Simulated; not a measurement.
**AlBrH3N: active-space calculation in Python**

The task is an active-space calculation, for AlBrH3N. SMILES: [NH2][AlH][Br].

All numbers are computed with an electronic-structure code through its Python package. Level of theory: CASSCF/def2-SVP.

### 1 The structure

Bond lengths: N1–Al2 1.863 Å, Al2–Br3 2.354 Å, N1–H4 1.087 Å, N1–H5 1.044 Å, Al2–H6 1.611 Å. Angles: N1–Al2–Br3 118.0°, N1–Al2–H6 121.1°, Br3–Al2–H6 120.9°, Al2–N1–H4 105.0°, Al2–N1–H5 111.1°, H4–N1–H5 102.2°.

The script reads albrh3n.xyz:

```xyz
6

N    -0.82760    0.07670   -0.80390
Al    0.32150   -0.15110    0.64450
Br    1.47560   -2.19430    0.83030
H    -1.16360    1.10860   -0.73690
H    -0.30180    0.07330   -1.70610
H     0.53800    1.02280    1.72590
```

### 2 The script

Contents of albrh3n_cas.py:

```python
"""Static correlation in AlBrH3N: natural occupations of an active space."""

import dft as az

geometry = az.Crystal.molecule_from_extxyz("albrh3n.xyz")

job = geometry.calculation()
job = job.basis(gaussian="def2-SVP")
job = job.correlation(active_electrons=4, active_orbitals=4)
for method in [None]:
    summary = (job if method is None else job.correlation(method)).run(threads=1, backend="cpu").report
    space = summary["configurations"]
    state = space["states"][0]
    print(method or "casscf", f"total {summary['free_energy_ev'] / 27.211386246:.6f} Ha, active-space state {state['energy']['hartree']:.6f} Ha, mean field {summary['reference_energy_ev'] / 27.211386246:.6f} Ha")
    print("  determinants", state["n_determinants"], " natural occupations", [round(n, 3) for n in space["natural_occupations"]])
```

### 3 The run

Command:

```
$ python albrh3n_cas.py
```

What it wrote:

```text
casscf total -2870.226501 Ha, active-space state -2870.226501 Ha, mean field -2870.181842 Ha
  determinants 36  natural occupations [1.977, 1.974, 0.026, 0.022]
```

Wall time 6.2 s (1 thread of Intel Xeon 6975P-C (Granite Rapids), shared host); peak memory 0.23 GiB.

Lines on the test bed's own set-up are left out of the output.

### 4 The run's own record

From the engine's report, whether the script printed it or not:

```tsv
item	value
SCF cycles in all	12
orbitals	79
total energy (eV)	-78102.84194
```

### 5 Outcome

| quantity | value |
| --- | --- |
| total energy | -78102.8419 eV |
| natural occupations | 1.977, 1.974, 0.026, 0.022 |

What this shows: The natural occupations stay near whole numbers, so one determinant describes the state well. The geometry is a force-field or estimated start, not a minimum of this method, and the basis set is short of its limit. The active space starts as a window about the frontier orbitals and is then optimised, not chosen by chemistry.
